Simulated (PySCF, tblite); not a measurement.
**C5H6BCl2O radical: geometry, infrared bands and EPR parameters**

Wanted: the infrared bands and EPR parameters of C5H6BCl2O radical (`ClB(Cl)[C@@H]1C=[C]OCC1`), by calculation.

Programs: tblite 0.8.0 and PySCF 2.14.0, with density-fitted response routines of our own. Each step states its level of theory. These are calculated values for one molecule in the gas phase, unless marked as measured. Atoms are numbered from 0 throughout.

## 1. Starting geometry

15 atoms, charge 0, multiplicity 2; geometry from: force field or distance geometry start.

Bonds of the start (Å): Cl0–B1 1.85, B1–Cl2 1.87, B1–C3 1.60, C3–C4 1.47, C4–C5 1.33, C5–O6 1.38, O6–C7 1.39, C7–C8 1.50, C8–C3 1.49, C3–H9 1.11, C4–H10 1.09, C7–H11 1.12, C7–H12 1.11, C8–H13 1.12, C8–H14 1.12.

## 2. Geometry optimisation with GFN2-xTB

Job settings and geometry (Å):

```
{"job": {"kind": "relax", "xc": "GFN2-xTB", "basis": "xTB"}, "charge": 0, "multiplicity": 2}
Cl     1.232800    -1.579200     2.005600
B      1.803000    -0.604300     0.542300
Cl     3.469200     0.235200     0.612100
C      0.715100     0.113100    -0.390400
C      0.441800     1.409600     0.239100
C     -0.705400     1.745900     0.811400
O     -1.678200     0.766300     0.817000
C     -1.768800    -0.219200    -0.164400
C     -0.458000    -0.767700    -0.631500
H      1.234500     0.298000    -1.350100
H      1.214700     2.175000     0.219600
H     -2.381100    -1.069100     0.243000
H     -2.301300     0.184700    -1.046800
H     -0.286400    -1.778900    -0.191300
H     -0.536300    -0.901400    -1.737400
```

Command:

```console
$ OMP_NUM_THREADS=1 python probes_run.py task.json out
```

One launch serves the whole session: the jobs run in the order shown.

The program printed:

```text
step      E/eV     max force
  0    -764.00232    3.729
  1    -764.58145    1.781
  2    -764.85641    1.396
  3    -764.94495    0.745
  4    -764.97692    0.479
  5    -765.00355    0.384
  6    -765.01909    0.395
  7    -765.03316    0.373
  8    -765.03955    0.276
  9    -765.04448    0.221
 10    -765.05013    0.209
 11    -765.05519    0.169
 12    -765.05953    0.206
 13    -765.06456    0.227
 14    -765.07025    0.238
 15    -765.07682    0.221
 16    -765.08389    0.201
 17    -765.09134    0.218
 18    -765.09877    0.248
 19    -765.10498    0.234
 20    -765.10970    0.165
 21    -765.11315    0.165
 22    -765.11608    0.140
 23    -765.11893    0.150
 24    -765.12135    0.111
 25    -765.12286    0.078
 26    -765.12371    0.083
 27    -765.12447    0.071
 28    -765.12541    0.082
 29    -765.12646    0.077
 30    -765.12751    0.098
 31    -765.12871    0.123
 32    -765.13054    0.128
 33    -765.13361    0.173
 34    -765.13767    0.178
 35    -765.14185    0.132
 36    -765.14510    0.136
 37    -765.14748    0.139
 38    -765.15030    0.216
 39    -765.15350    0.150
 40    -765.15667    0.125
 41    -765.15827    0.084
 42    -765.15899    0.081
 43    -765.16026    0.093
 44    -765.16185    0.106
 45    -765.16366    0.122
 46    -765.16564    0.131
 47    -765.16833    0.157
 48    -765.17243    0.168
 49    -765.17789    0.240
 50    -765.18322    0.258
 51    -765.18664    0.205
 52    -765.19088    0.174
 53    -765.19602    0.168
 54    -765.20837    0.293
 55    -765.21684    0.305
 56    -765.22291    0.175
 57    -765.22619    0.194
 58    -765.22914    0.160
 59    -765.23104    0.128
 60    -765.23320    0.085
 61    -765.23368    0.074
 62    -765.23420    0.065
 63    -765.23471    0.069
 64    -765.23523    0.063
 65    -765.23585    0.074
 66    -765.23655    0.070
 67    -765.23726    0.070
 68    -765.23790    0.073
 69    -765.23844    0.079
 70    -765.23885    0.062
 71    -765.23910    0.033
 72    -765.23924    0.025
 73    -765.23933    0.028
 74    -765.23940    0.027
 75    -765.23944    0.014
 76    -765.23946    0.012
 77    -765.23948    0.013
 78    -765.23950    0.013
 79    -765.23952    0.018
 80    -765.23956    0.016
 81    -765.23959    0.013
 82    -765.23962    0.018
 83    -765.23967    0.021
 84    -765.23974    0.026
 85    -765.23981    0.024
 86    -765.23988    0.024
 87    -765.23996    0.029
 88    -765.24007    0.032
 89    -765.24022    0.038
 90    -765.24039    0.042
 91    -765.24055    0.031
 92    -765.24068    0.031
 93    -765.24079    0.026
 94    -765.24087    0.019
 95    -765.24091    0.011
 96    -765.24092    0.009
```

Step by step: (not every step is listed)

```csv
step,energy from step 0 (eV),largest force (eV/Å)
0,0.0000,3.7291
1,-0.5791,1.7810
2,-0.8541,1.3961
3,-0.9426,0.7451
4,-0.9746,0.4787
5,-1.0012,0.3841
6,-1.0168,0.3948
7,-1.0308,0.3733
8,-1.0372,0.2756
16,-1.0816,0.2008
24,-1.1190,0.1110
32,-1.1282,0.1278
40,-1.1543,0.1253
48,-1.1701,0.1681
56,-1.2206,0.1746
64,-1.2329,0.0630
72,-1.2369,0.0254
80,-1.2372,0.0157
88,-1.2377,0.0318
91,-1.2382,0.0307
92,-1.2384,0.0311
93,-1.2385,0.0265
94,-1.2385,0.0194
95,-1.2386,0.0108
96,-1.2386,0.0091
```

Distances of close pairs at the start and the end, largest changes first:

```
  bond  before (Å)  after (Å)  change (Å)
B1–Cl2       1.867      1.723      -0.144
Cl0–B1       1.848      1.720      -0.129
 C3–C4       1.467      1.562      +0.095
 C5–O6       1.381      1.311      -0.070
 C3–C8       1.487      1.535      +0.048
 O6–C7       1.394      1.430      +0.037
 C7–C8       1.496      1.530      +0.034
C7–H11       1.124      1.091      -0.033
```

The end geometry stands in the next job.

## 3. Harmonic vibrations with GFN2-xTB

Job settings and geometry (Å):

```
{"job": {"kind": "ir", "xc": "GFN2-xTB", "basis": "xTB"}, "charge": 0, "multiplicity": 2}
Cl     1.889580    -1.665178     1.685342
B      2.006129    -0.483081     0.441929
Cl     3.554934     0.185422     0.090345
C      0.720290     0.079076    -0.297239
C      0.310705     1.376509     0.469091
C     -0.908176     1.464767     0.930276
O     -1.951501     0.702339     0.710217
C     -1.801430    -0.099759    -0.464448
C     -0.483611    -0.869945    -0.365794
H      0.962437     0.435336    -1.305926
H      1.070278     2.120265     0.614571
H     -2.661698    -0.770046    -0.490132
H     -1.805546     0.548428    -1.348537
H     -0.519277    -1.484302     0.535743
H     -0.387528    -1.531842    -1.227350
```

The program printed:

```text
mode    cm-1     km/mol
  1      32.6      1.17
  2      63.8      0.94
  3     120.0      1.74
  4     183.7      0.32
  5     217.8      4.11
  6     267.7      2.36
  7     326.8      1.09
  8     405.9      8.35
  9     430.4      5.21
 10     471.1     16.51
 11     512.5     10.14
 12     571.6      9.32
 13     704.1     17.14
 14     751.4     77.26
 15     768.0     47.03
 16     833.1     10.28
 17     892.5     32.59
 18     915.4     60.05
 19     983.0     22.20
 20    1012.3    180.79
 21    1046.8      7.07
 22    1060.4     81.34
 23    1117.8     33.53
 24    1131.3      7.78
 25    1172.3      3.36
 26    1198.5      1.23
 27    1223.0     72.78
 28    1259.2     16.00
 29    1301.9     26.37
 30    1334.6      1.45
 31    1446.0      1.41
 32    1461.8      0.92
 33    1671.3    128.88
 34    2903.4     18.62
 35    2921.0     32.36
 36    2987.8     12.63
 37    2991.3     24.55
 38    2998.4     22.74
 39    3142.1      7.24
```

The strongest bands and the atoms that carry them (share of the mass-weighted mode):

```
cm⁻¹  km/mol                                 atoms
 751    77.3                     H10 44 %, B1 37 %
 768    47.0                     B1 46 %, H10 33 %
 915    60.0   C3 19 %, H11 16 %, B1 16 %, C7 12 %
1012   180.8             B1 32 %, C3 21 %, C7 13 %
1060    81.3   H10 28 %, O6 20 %, C7 11 %, C8 11 %
1118    33.5    H9 23 %, C3 19 %, C8 12 %, O6 12 %
1223    72.8  H10 35 %, H12 18 %, C5 13 %, O6 11 %
1671   128.9                      C5 57 %, C4 38 %
```

## 4. g tensor and hyperfine couplings: B3LYP/pcH-1

Same as in step 3 but for these lines:

```diff
@@ -1,2 +1,2 @@
-{"job": {"kind": "ir", "xc": "GFN2-xTB", "basis": "xTB"}, "charge": 0, "multiplicity": 2}
+{"job": {"kind": "epr", "basis": "pcH-1"}, "charge": 0, "multiplicity": 2}
 Cl     1.889580    -1.665178     1.685342
```

With the program's defaults for keys left out, this is: UKS B3LYP, pcH-1 on B C Cl H O, non-relativistic, mean-field spin-orbit, GIAO.

The program printed:

```text
UKS, coarse grid
  cycle   1  E = -1214.55063642  |g| = 4.30e-01
  cycle   2  E = -1214.49676951  |g| = 5.70e-01
  cycle   3  E = -1214.61673804  |g| = 1.12e-01
  cycle   4  E = -1214.62021662  |g| = 5.22e-02
  cycle   5  E = -1214.62137332  |g| = 1.56e-02
  cycle   6  E = -1214.62149364  |g| = 8.29e-03
  cycle   7  E = -1214.62153851  |g| = 2.73e-03
  cycle   8  E = -1214.62155273  |g| = 1.44e-03
  cycle   9  E = -1214.62155750  |g| = 8.13e-04
UKS, final grid
  cycle   1  E = -1214.62146099  |g| = 1.01e-03
  cycle   2  E = -1214.62146061  |g| = 1.50e-03
  cycle   3  E = -1214.62146179  |g| = 2.02e-04
  cycle   4  E = -1214.62146185  |g| = 1.70e-04
  cycle   5  E = -1214.62146192  |g| = 7.03e-05
  cycle   6  E = -1214.62146192  |g| = 1.50e-05
E = -1214.62146192 Eh   <S^2> = 0.7565 (exact 0.7500)
g shifts (ppm)      1          2          3
  rmc          -194       -194       -194
  gc              8         16        -77
  oz_so        -695        -90       1664
  total        -880       -267       1393
hyperfine (MHz)  atom isotope    a_iso     a_fc   dipolar eigenvalues
    0  35Cl       0.04       0.04     -0.10     -0.01      0.11
    1   11B      -4.76      -4.76     -0.88     -0.11      0.99
    2  35Cl       0.51       0.51     -0.39     -0.25      0.64
    3   13C      35.32      35.35     -7.62     -6.70     14.32
    4   13C      59.09      59.12    -17.15     -5.00     22.15
    5   13C     477.18     477.26    -72.03    -54.73    126.76
    6   17O    -132.20    -132.20    -29.84     14.16     15.68
    7   13C      23.30      23.30     -6.72     -6.00     12.72
    8   13C      -5.45      -5.45     -1.39     -0.59      1.99
    9    1H       0.65       0.65     -4.23     -0.17      4.40
   10    1H      37.94      37.95     -8.18     -4.85     13.03
   11    1H       0.01       0.01     -4.34     -1.77      6.11
   12    1H      -2.79      -2.79     -4.39     -2.33      6.72
   13    1H       1.53       1.53     -2.06     -1.90      3.96
   14    1H      17.53      17.53     -1.73     -1.08      2.81
```

Run time: 2.1 min. Hardware: 1 thread of Arm Neoverse V1, shared host; peak memory 1.1 GiB.

Principal g values 2.00144, 2.00205, 2.00371; g(iso) = 2.00240, against 2.00232 for a free electron.

Hyperfine couplings; where a row names several nuclei, a(iso) is their mean (it holds for fast rotation or exchange) and the dipolar term the largest among them:

| nuclei | isotope | a(iso) (MHz) | a(iso) (G, at g = 2.0023) | largest dipolar term (MHz) |
| --- | --- | --- | --- | --- |
| C5 | 13C | 477.2 | 170.3 | 126.8 |
| O6 | 17O | -132.2 | -47.2 | -29.8 |
| C4 | 13C | 59.1 | 21.1 | 22.1 |
| H10 | 1H | 37.9 | 13.5 | 13.0 |
| C3 | 13C | 35.3 | 12.6 | 14.3 |
| C7 | 13C | 23.3 | 8.3 | 12.7 |
| H14 | 1H | 17.5 | 6.3 | 2.8 |
| C8 | 13C | -5.5 | -1.9 | 2.0 |
| B1 | 11B | -4.8 | -1.7 | 1.0 |
| H12 | 1H | -2.8 | -1.0 | 6.7 |
| H13 | 1H | 1.5 | 0.5 | 4.0 |
| H9 | 1H | 0.6 | 0.2 | 4.4 |
| Cl0, Cl2 | 35Cl | 0.3 | 0.1 | 0.6 |
| H11 | 1H | 0.0 | 0.0 | 6.1 |

Mulliken spin populations:

Cl0 0.00; B1 0.00; Cl2 0.00; C3 0.07; C4 -0.08; C5 0.88; O6 0.05; C7 0.05; C8 0.00; H9 0.00; H10 0.01; H11 0.00; H12 0.00; H13 0.00; H14 0.01

In first order the couplings over 0.8 MHz of 1H, 11B give 64 distinct lines over 26.4 G, if the averaged nuclei exchange fast.

The fields below are evaluated on a grid from the run's orbitals.

ELF in a plane through or near 6 of the atoms.

Ten even steps from ' ' (0.00) to '@' (1.00):
```
                                                        
                                                        
                                                        
                                                        
              ..::::..                                  
              ..----::      ::::..                      
              ..--==--    ::****--    ++@@%%--          
      ::--::..::====--::  --++====::++@@@@@@%%          
    ::++##**++==::----##==**::..####%%@@@@@@@@          
    --**%%%%##%%--++++@@++******%%::::@@@@@@**          
    ::**%%%%##%%**::####****::..==--::==--::            
    ..==##%%%%**::  ..++%%##--....====::                
      ::==****==    ::**::::##++::----::                
        ::----..  ::@@@@++::@@##==::::::                
                  %%@@@@@@++**##++::                    
                  %%@@@@%%::--++++::                    
                  ::****::    ::::..                    
                                                        
                                                        
                                                        
```
The map spans 12.2 Å across and 9.5 Å up, centred on the molecule. Atoms in the plane (x, y in Å): B1 (-2.0, 0.5), C4 (-0.4, -1.4), C7 (1.9, 0.1), C8 (0.6, 0.9), H10 (-1.2, -2.1), H11 (2.7, 0.7).

log10 of the density (e/Å³) in the same plane.

Ten even steps from '0' (-4.0) to '9' (1.3):
```
0000000000000000000000000000
0000000000000000000000000000
0000000111110011000000000000
0000012233222222210000000000
0000123344433344332110000000
0001234455444455443322100000
0023344566555577654544310000
0124455666665677766665420000
0234566678766788777776420000
1245677778777777788775420000
1245677766777766778764310000
0234566655667766677654210000
0134455545678977666543200000
0023344445678877665542100000
0001222335677666654321000000
0000011234566555543210000000
0000000023344433332100000000
0000000001222222221000000000
0000000000000000000000000000
0000000000000000000000000000
```
The map spans 12.2 Å across and 9.5 Å up, centred on the molecule. Atoms in the plane (x, y in Å): B1 (-2.0, 0.5), C4 (-0.4, -1.4), C7 (1.9, 0.1), C8 (0.6, 0.9), H10 (-1.2, -2.1), H11 (2.7, 0.7).

On the surface of density 0.002 e/bohr³ the electrostatic potential runs from -0.94 V near O6 to 1.21 V near B1.

The spin density lies nearest to C5 71 %; O6 9 %; C4 7 % (both signs).

## 5. Summary of results

| quantity | value |
| --- | --- |
| strongest single infrared mode (GFN2-xTB) | 1012 cm⁻¹, 181 km/mol |
| zero-point energy (GFN2-xTB) | 64.1 kcal/mol |
| g(iso) (B3LYP) | 2.00240 |
| ⟨S²⟩ | 0.756 (exact 0.75) |
| largest a(iso) (averaged by class) | 13C on C5, 477.2 MHz |
| surface potential, least and greatest | -0.94 V and 1.21 V |

In words: Over 96 steps the energy fell by 1.239 eV; of the close pairs, B1–Cl2 changed most, 1.867 to 1.723 Å. No mode is imaginary among the 39: a minimum at this level. The strongest single mode, at 1012 cm⁻¹, is spread over many atoms; the largest shares are those of B1, C3. GFN2-xTB is a fitted tight-binding method: band positions and strengths are rough. Its intensities can rank the bands wrongly. Most of the unpaired spin sits on C5 (0.88 e). The isotropic g lies 0.1 ppt above the free-electron value.
